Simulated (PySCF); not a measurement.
**C₂H₅N₃Si: a tour of settings**

Aim: see how C₂H₅N₃Si (`[SiH3]c1cnn[nH]1`) answers to the choice of functional, basis, grid and SCF options, and what happens with inputs that are wrong on purpose.

Computed with PySCF 2.14.0, with density-fitted response routines of our own, on a single molecule, in the gas phase or a continuum. Atoms count from 0, in the outputs and in this text.

### 1 The starting structure

11 atoms, charge 0, multiplicity 1; geometry from: GFN2-xTB.

Bonds of the start (Å): Si0–C1 1.87, C1–C2 1.39, C2–N3 1.34, N3–N4 1.28, N4–N5 1.33, N5–C1 1.36, Si0–H6 1.47, Si0–H7 1.46, Si0–H8 1.46, C2–H9 1.07, N5–H10 1.01.

### 2 J couplings: PBE0/IGLO-II in dichloromethane

The job: settings as JSON, then the geometry in Å.

```
{"job": {"kind": "j", "xc": "PBE0", "basis": "IGLO-II", "solvent": "dichloromethane"}, "charge": 0, "multiplicity": 1}
Si    -1.716248    -0.152582    -0.065824
C      0.141311     0.061171    -0.005498
C      0.966698     1.174192    -0.013791
N      2.245251     0.771818     0.061531
N      2.281497    -0.504251     0.117244
N      1.035551    -0.957662     0.079319
H     -1.976367    -1.517444    -0.533611
H     -2.259277     0.838595    -0.989939
H     -2.256991     0.024428     1.282401
H      0.703947     2.210109    -0.070087
H      0.840053    -1.945704     0.112291
```

With the program's defaults for keys left out, this is: PBE0/IGLO-II indirect spin-spin coupling, non-relativistic, IEF-PCM dichloromethane.

The run is started by

```sh
OMP_NUM_THREADS=1 python probes_run.py task.json out
```

One launch serves the whole session: the jobs run in the order shown.

The log of the run:

```text
coarse grid: 10088 points
cycle   1  E = -532.5553870400  dE =  1.042e+00  |g| = 3.742e-01  |ddm| = 2.827e+00
cycle   2  E = -532.5299157364  dE =  2.547e-02  |g| = 5.032e-01  |ddm| = 5.963e-01
cycle   3  E = -532.5811039094  dE = -5.119e-02  |g| = 1.096e-01  |ddm| = 3.734e-01
cycle   4  E = -532.5832984387  dE = -2.195e-03  |g| = 2.592e-02  |ddm| = 6.975e-02
cycle   5  E = -532.5834060245  dE = -1.076e-04  |g| = 1.070e-02  |ddm| = 2.099e-02
cycle   6  E = -532.5834268893  dE = -2.086e-05  |g| = 2.133e-03  |ddm| = 6.980e-03
cycle   7  E = -532.5834277640  dE = -8.747e-07  |g| = 4.270e-04  |ddm| = 1.762e-03
final grid: 94184 points
cycle   8  E = -532.5807454379  dE = -5.507e-05  |g| = 5.302e-03  |ddm| = 1.981e-02
cycle   9  E = -532.5807450197  dE =  4.183e-07  |g| = 5.426e-03  |ddm| = 7.982e-03
cycle  10  E = -532.5807512404  dE = -6.221e-06  |g| = 7.552e-04  |ddm| = 4.116e-03
cycle  11  E = -532.5807513323  dE = -9.187e-08  |g| = 3.586e-04  |ddm| = 6.144e-04
cycle  12  E = -532.5807513586  dE = -2.625e-08  |g| = 8.216e-05  |ddm| = 2.503e-04
cycle  13  E = -532.5807513597  dE = -1.088e-09  |g| = 3.891e-05  |ddm| = 6.966e-05
cycle  14  E = -532.5807513600  dE = -3.034e-10  |g| = 2.791e-06  |ddm| = 2.672e-05
converged SCF energy = -532.5807513600

Indirect spin-spin couplings (Hz)
  i      j    bonds     total        FC       PSO       DSO        SD
  0 Si   1 C    1    -67.755   -67.882     1.465    -0.126    -1.211
  0 Si   2 C    2     -7.451    -7.325    -0.091     0.012    -0.046
  0 Si   3 N    3      0.937     0.804     0.091    -0.025     0.067
  0 Si   4 N    3      0.012    -0.168     0.099    -0.027     0.108
  0 Si   5 N    2      3.647     3.658    -0.007    -0.001    -0.004
  0 Si   6 H    1   -184.583  -184.892     0.696    -0.179    -0.207
  0 Si   7 H    1   -197.280  -197.636     0.772    -0.170    -0.246
  0 Si   8 H    1   -192.405  -192.751     0.750    -0.170    -0.233
  0 Si   9 H    3     -1.087    -1.093    -0.068     0.067     0.007
  0 Si  10 H    3     -1.045    -1.109    -0.022     0.038     0.047
  1 C    2 C    1     55.397    61.922    -6.834     0.309         -
  1 C    3 N    2      1.873     1.040     0.328     0.008     0.498
  1 C    4 N    2      0.468    -0.044     1.383     0.019    -0.889
  1 C    5 N    1     -8.365   -11.839     3.875    -0.131    -0.270
  1 C    6 H    2      1.638     1.737    -0.065    -0.034         -
  1 C    7 H    2      5.414     5.516    -0.073    -0.029         -
  1 C    8 H    2      3.354     3.403    -0.010    -0.039         -
  1 C    9 H    2     16.551    17.537    -0.673    -0.313         -
  1 C   10 H    2     10.339    11.366    -0.428    -0.598         -
  2 C    3 N    1      7.513     2.984     5.118    -0.103    -0.486
  2 C    4 N    2      3.410     2.579     0.526     0.024     0.281
  2 C    5 N    2     -8.195    -7.883    -0.102    -0.010    -0.199
  2 C    6 H    3      3.930     3.973     0.295    -0.338         -
  2 C    7 H    3      0.178     0.267    -0.132     0.043         -
  2 C    8 H    3      1.144     1.205     0.044    -0.106         -
  2 C    9 H    1    184.309   183.653    -0.406     1.063         -
  2 C   10 H    3      6.688     6.859     0.630    -0.801         -
  3 N    4 N    1    -18.805   -14.528    -4.655     0.038     0.340
  3 N    5 N    2     -1.948    -1.089    -1.078    -0.008     0.227
  3 N    6 H    4      0.180     0.127    -0.083     0.129     0.006
  3 N    8 H    4      0.259     0.217    -0.067     0.102     0.007
  3 N    9 H    2    -10.523   -11.494     0.819     0.137     0.016
  3 N   10 H    3     -0.487    -1.004     0.112     0.375     0.030
  4 N    5 N    1    -18.185   -14.722    -3.567     0.047     0.057
  4 N    8 H    4     -0.511    -0.533    -0.087     0.112    -0.003
  4 N    9 H    3     -2.985    -3.201    -0.103     0.301     0.019
  4 N   10 H    2     -8.340    -9.611     0.960     0.235     0.076
  5 N    6 H    3     -0.264    -0.298     0.076    -0.058     0.017
  5 N    7 H    3     -2.330    -2.346    -0.100     0.126    -0.009
  5 N    8 H    3     -0.626    -0.642    -0.038     0.059    -0.005
  5 N    9 H    3     -3.423    -3.518    -0.159     0.250     0.003
  5 N   10 H    1   -104.679  -103.277    -0.652    -0.477    -0.273
  6 H    7 H    2      0.959     1.598     1.628    -2.267         -
  6 H    8 H    2      1.860     2.462     1.544    -2.146         -
  6 H    9 H    4     -0.524    -0.237     1.190    -1.477         -
  7 H    8 H    2      3.234     3.869     1.660    -2.295         -
  7 H    9 H    4     -0.332    -0.371    -0.418     0.456         -
  7 H   10 H    4     -0.537    -0.227     1.173    -1.483         -
  8 H    9 H    4     -1.010    -0.899     0.284    -0.395         -
  8 H   10 H    4     -0.500    -0.331     0.473    -0.641         -
  9 H   10 H    4      0.524     0.788     2.524    -2.788         -
```

It took 24 s on 1 thread of Arm Neoverse V1, shared host; peak memory 0.77 GiB.

Couplings of 1 Hz or more, nine at most for each number of bonds, with means over like pairs (isotopes 13C, 1H, 15N, 29Si):

```csv
pair,bonds,J (Hz),Fermi contact (Hz),dihedral (°)
Si0–H6,1,-191.4,-191.8,–
C2–H9,1,184.3,183.7,–
N5–H10,1,-104.7,-103.3,–
Si0–C1,1,-67.8,-67.9,–
C1–C2,1,55.4,61.9,–
N3–N4,1,-18.8,-14.5,–
N4–N5,1,-18.2,-14.7,–
C1–N5,1,-8.4,-11.8,–
C2–N3,1,7.5,3.0,–
C1–H9,2,16.6,17.5,–
N3–H9,2,-10.5,-11.5,–
C1–H10,2,10.3,11.4,–
N4–H10,2,-8.3,-9.6,–
C2–N5,2,-8.2,-7.9,–
Si0–C2,2,-7.5,-7.3,–
Si0–N5,2,3.6,3.7,–
C1–H6,2,3.5,3.6,–
C2–N4,2,3.4,2.6,–
C2–H10,3,6.7,6.9,180
N5–H9,3,-3.4,-3.5,180
N4–H9,3,-3.0,-3.2,-180
C2–H6,3,1.8,1.8,–
Si0–H9,3,-1.1,-1.1,-1
N5–H6,3,-1.1,-1.1,–
Si0–H10,3,-1.0,-1.1,1
```

The spin-dipole term was solved for some atoms only; pairs without it lack that part.

Quadrupole couplings from the field gradients of the same density:

| atom | isotope | eQq/h (MHz) | η |
| --- | --- | --- | --- |
| N3 | 14N | -5.010 | 0.09 |
| N4 | 14N | -4.809 | 0.63 |
| N5 | 14N | -2.562 | 0.68 |

### 3 NMR shieldings: CAM-B3LYP/pcSseg-1 in benzene

Same as in step 2 but for these lines:

```diff
@@ -1,2 +1,2 @@
-{"job": {"kind": "j", "xc": "PBE0", "basis": "IGLO-II", "solvent": "dichloromethane"}, "charge": 0, "multiplicity": 1}
+{"job": {"kind": "nmr", "xc": "CAM-B3LYP", "basis": "pcSseg-1", "solvent": "benzene", "pop": true}, "charge": 0, "multiplicity": 1}
 Si    -1.716248    -0.152582    -0.065824
```

Method: GIAO CAM-B3LYP/pcSseg-1 NMR shielding, non-relativistic, IEF-PCM benzene.

The log of the run:

```text
coarse grid: 10088 points
cycle   1  E = -532.7067876081  dE =  1.162e+00  |g| = 3.829e-01  |ddm| = 3.165e+00
cycle   2  E = -532.7063799082  dE =  4.077e-04  |g| = 4.311e-01  |ddm| = 6.733e-01
cycle   3  E = -532.7424985686  dE = -3.612e-02  |g| = 8.359e-02  |ddm| = 3.297e-01
cycle   4  E = -532.7439122304  dE = -1.414e-03  |g| = 1.567e-02  |ddm| = 7.133e-02
cycle   5  E = -532.7439570881  dE = -4.486e-05  |g| = 8.190e-03  |ddm| = 2.173e-02
cycle   6  E = -532.7439701115  dE = -1.302e-05  |g| = 1.888e-03  |ddm| = 6.885e-03
cycle   7  E = -532.7439710279  dE = -9.164e-07  |g| = 5.672e-04  |ddm| = 2.317e-03
final grid: 94184 points
cycle   8  E = -532.7844775583  dE = -1.746e-05  |g| = 2.509e-03  |ddm| = 1.366e-02
cycle   9  E = -532.7844778028  dE = -2.445e-07  |g| = 2.521e-03  |ddm| = 3.973e-03
cycle  10  E = -532.7844789886  dE = -1.186e-06  |g| = 4.231e-04  |ddm| = 1.548e-03
cycle  11  E = -532.7844790231  dE = -3.451e-08  |g| = 1.832e-04  |ddm| = 4.024e-04
cycle  12  E = -532.7844790307  dE = -7.547e-09  |g| = 5.171e-05  |ddm| = 2.055e-04
cycle  13  E = -532.7844790313  dE = -6.478e-10  |g| = 1.894e-05  |ddm| = 5.339e-05
converged SCF energy = -532.7844790313

GIAO shielding tensors (ppm)
atom      isotropic    diamagn.    paramagn.     s11        s22        s33       span
  0 Si     430.178     880.045    -449.867    413.762    424.858    451.914     38.151
  1 C       50.266     254.743    -204.476    -30.644     19.658    161.785    192.428
  2 C       36.603     251.994    -215.391    -54.418     44.580    119.648    174.065
  3 N     -122.877     328.752    -451.629   -370.041   -195.630    197.042    567.083
  4 N     -148.540     318.517    -467.057   -429.121   -148.490    131.990    561.110
  5 N       -3.977     324.520    -328.496   -178.235     56.401    109.904    288.139
  6 H       27.248      29.319      -2.071     23.349     26.514     31.881      8.532
  7 H       27.220      28.907      -1.686     23.470     25.914     32.276      8.806
  8 H       27.247      28.822      -1.575     24.272     24.976     32.492      8.220
  9 H       23.739      31.081      -7.341     21.242     22.604     27.372      6.130
 10 H       20.231      32.490     -12.259     16.243     20.318     24.134      7.891
```

Wall time 14 s (1 thread of Arm Neoverse V1, shared host); peak memory 0.71 GiB.

Shifts follow as δ = σ(reference) − σ, with reference shieldings (ppm) from runs at the same level and on the same kind of geometry: ¹H TMS 31.77, ¹³C TMS 185.5, ²⁹Si TMS 340.8. The references are single molecules in the same continuum. Atoms listed in one row are averaged.

| atoms | environment | σ (ppm) | δ (ppm) |
| --- | --- | --- | --- |
| C2 | aromatic CH next to a ring nitrogen | 36.6 | 148.9 |
| C1 | substituted aromatic carbon next to a ring nitrogen | 50.3 | 135.2 |
| H10 | hydrogen on a pyrrole-type ring nitrogen | 20.23 | 11.54 |
| H9 | hydrogen on an aromatic CH next to a ring nitrogen | 23.74 | 8.03 |
| H6, H7, H8 | hydrogen on a silicon bonded to C | 27.24 | 4.53 |
| Si0 | silicon bonded to C, 3 H | 430.2 | -89.4 |
| N4 | pyridine-type nitrogen of an azole | -148.5 | – |
| N3 | pyridine-type nitrogen of an azole | -122.9 | – |
| N5 | pyrrole-type ring nitrogen | -4.0 | – |

The run also stored atomic charges by several schemes (e):

```csv
atoms,Mulliken,IAO,Hirshfeld,ESP fit
Si0,0.64,0.66,0.35,0.36
C1,-0.12,-0.26,-0.07,-0.29
C2,0.03,-0.10,-0.04,0.25
N3,-0.25,-0.21,-0.16,-0.34
N4,-0.06,-0.12,-0.10,-0.33
N5,-0.21,-0.10,-0.01,0.30
```

Mayer bond orders: Si0–C1 0.86, C1–C2 1.45, C2–N3 1.40, N3–N4 1.50, N4–N5 1.22, N5–C1 1.13.

Ring of atoms C1, C2, N3, N4, N5: NICS(0) -13.3, NICS(1) -13.7, NICS(1)zz -35.9 ppm (means of both faces).

[end of part 1 of 2]
